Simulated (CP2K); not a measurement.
**GaF (SMILES [F][Ga]) at GFN1-xTB**

What is the vertical ionisation energy of GaF at GFN1-xTB? 

The results are computed with CP2K 2026.2.

8 further runs of the same task are left out: 6 that didn't finish, 2 set aside as unsound or not needed.

### 1 The molecule

GaF: 2 atoms, total charge 0, spin state singlet. SMILES: `[F][Ga]`. The shape is that of a PBE0-D4/def2-TZVP optimisation.

Bond lengths: F1–Ga2 1.787 Å.

### 2 A single-point energy at GFN1-xTB

Contents of calc.inp:

```
&GLOBAL
  PROJECT_NAME calc
  RUN_TYPE ENERGY
  PRINT_LEVEL MEDIUM
&END

&FORCE_EVAL
  METHOD Quickstep
  &DFT
    CHARGE 0
    MULTIPLICITY 1
    &QS
      METHOD XTB
      EPS_DEFAULT 1.0E-10
      &XTB
        GFN_TYPE 1
        CHECK_ATOMIC_CHARGES F
      &END
    &END
    # cluster boundary conditions
    &POISSON
      PERIODIC NONE
      POISSON_SOLVER ANALYTIC
    &END
    &SCF
      SCF_GUESS ATOMIC
      EPS_SCF 1.0E-06
      MAX_SCF 100
      ADDED_MOS 8
      &DIAGONALIZATION
        ALGORITHM STANDARD
      &END
      &MIXING
        METHOD BROYDEN_MIXING
        ALPHA 0.4
        NBUFFER 8
      &END
    &END
    # extra output
    &PRINT
      &MOMENTS
        PERIODIC F
        REFERENCE COM
        MAX_MOMENT 1
      &END
      &MO ON
        ENERGIES T
        OCCUPATION_NUMBERS T
        NDIGITS 6
        &EACH
          QS_SCF 0
        &END
        ADD_LAST NUMERIC
      &END
      &HIRSHFELD OFF
      &END
    &END
  &END
  &SUBSYS
    &CELL
      ABC [angstrom] 10 10 11.8
      PERIODIC NONE
    &END
    &COORD
      F      0.000000     0.000000     0.006300
      Ga     0.000000     0.000000     1.792850
    &END
    &TOPOLOGY
      &CENTER_COORDINATES
      &END
    &END
  &END
&END
```

The run is started by

```sh
$ OMP_NUM_THREADS=1 cp2k.psmp calc.inp > calc.out
```

Log:

```text
CP2K| version string:                                       CP2K version 2026.2
[...]
 GLOBAL| Method name                                                        CP2K
[...]
 GLOBAL| Run type                                                         ENERGY
[...]
                             - Atoms:                                          2
[...]
                             - Spherical basis functions:                     13
[...]
 Number of electrons:                                                         10
[...]
     1 NoMix/Diag. 0.40E+00    0.0     0.47759217        -6.4473682340 -6.45E+00
[...]
    13 Broy./Diag. 0.40E+00    0.0     0.00000026        -6.5063756635 -4.11E-06
  *** SCF run converged in    13 steps ***
[...]
 TB_DIPOLE| Moment [Debye]          0.00000000       0.00000000       3.50133248
 TB_DIPOLE| Derivative [a.u.]       0.00000000       0.00000000       0.00000000
[...]
 ENERGY| Total FORCE_EVAL ( QS ) energy [hartree]             -6.506375663506514
[...]
```

Run time: 0.34 s. Hardware: 1 thread of Arm Neoverse V1, shared host.

### 3 The doublet cation, same level

Contents of gas.inp:

```
&GLOBAL
   PROJECT_NAME gas
   RUN_TYPE ENERGY
   PRINT_LEVEL MEDIUM
&END GLOBAL

&FORCE_EVAL
   METHOD Quickstep
   &DFT
      CHARGE 1
      MULTIPLICITY 2
      UNRESTRICTED_KOHN_SHAM T
      ! Quickstep
      &QS
         METHOD XTB
         EPS_DEFAULT 1.0E-10
         &XTB
            GFN_TYPE 1
            CHECK_ATOMIC_CHARGES F
         &END XTB
      &END QS
      ! cluster boundary conditions
      &POISSON
         PERIODIC NONE
         POISSON_SOLVER ANALYTIC
      &END POISSON
      ! SCF settings
      &SCF
         SCF_GUESS ATOMIC
         EPS_SCF 1.0E-06
         MAX_SCF 100
         ADDED_MOS 8
         &DIAGONALIZATION
            ALGORITHM STANDARD
         &END DIAGONALIZATION
         &MIXING
            METHOD BROYDEN_MIXING
            ALPHA 0.4
            NBUFFER 8
         &END MIXING
      &END SCF
      &PRINT
         &MOMENTS
            PERIODIC F
            REFERENCE COM
            MAX_MOMENT 1
         &END MOMENTS
         &MO ON
            ENERGIES T
            OCCUPATION_NUMBERS T
            NDIGITS 6
            &EACH
               QS_SCF 0
            &END EACH
            ADD_LAST NUMERIC
         &END MO
         &HIRSHFELD OFF
         &END HIRSHFELD
      &END PRINT
   &END DFT
   ! structure
   &SUBSYS
      &CELL
         ABC [angstrom] 10 10 11.8
         PERIODIC NONE
      &END CELL
      &COORD
         F      0.000000     0.000000     0.006300
         Ga     0.000000     0.000000     1.792850
      &END COORD
      &TOPOLOGY
         &CENTER_COORDINATES
         &END CENTER_COORDINATES
      &END TOPOLOGY
   &END SUBSYS
&END FORCE_EVAL
```

The run is started by

```sh
$ OMP_NUM_THREADS=1 cp2k.psmp -i gas.inp -o gas.out
```

Log:

```text
CP2K| version string:                                       CP2K version 2026.2
[...]
 GLOBAL| Method name                                                        CP2K
[...]
 GLOBAL| Run type                                                         ENERGY
[...]
                             - Atoms:                                          2
[...]
                             - Spherical basis functions:                     13
[...]
 Number of electrons:                                                          5
[...]
     1 NoMix/Diag. 0.40E+00    0.0     0.95024894        -5.7386776637 -5.74E+00
[...]
    41 Broy./Diag. 0.40E+00    0.0     0.00000006        -5.9301758985  4.28E-07
  *** SCF run converged in    41 steps ***
[...]
 TB_DIPOLE| Moment [Debye]          0.00000000       0.00000000       2.40175620
 TB_DIPOLE| Derivative [a.u.]       0.00000000       0.00000000       0.00000000
[...]
 ENERGY| Total FORCE_EVAL ( QS ) energy [hartree]             -5.930175898520326
[...]
```

Run time: 0.4 s. Hardware: 1 thread of Arm Neoverse V1, shared host.

### 4 Outcome

Level: GFN1-xTB.

```
                                              quantity         value
                             singlet GaF: total energy   -6.50638 Eh
singlet GaF: dipole moment (from atomic charges alone)        3.50 D
                              singlet GaF: HOMO energy     -11.22 eV
                              singlet GaF: LUMO energy      -4.49 eV
                            singlet GaF: HOMO–LUMO gap       6.73 eV
                        singlet GaF: dispersion energy  -0.41 kJ/mol
                          doublet cation: total energy   -5.93018 Eh
    doublet cation: HOMO energy (highest over α and β)     -20.53 eV
     doublet cation: LUMO energy (lowest over α and β)     -20.53 eV
                     doublet cation: dispersion energy  -0.41 kJ/mol
    vertical ionisation energy (to the doublet cation)     15.679 eV
```

**Reading.** The vertical ionisation energy comes to 15.68 eV (1513 kJ/mol). No empirical shift is applied, and without it xTB methods put this difference several eV too high. The dipole (singlet GaF) comes from point charges on the atoms alone, without atomic dipoles, so it is partial.
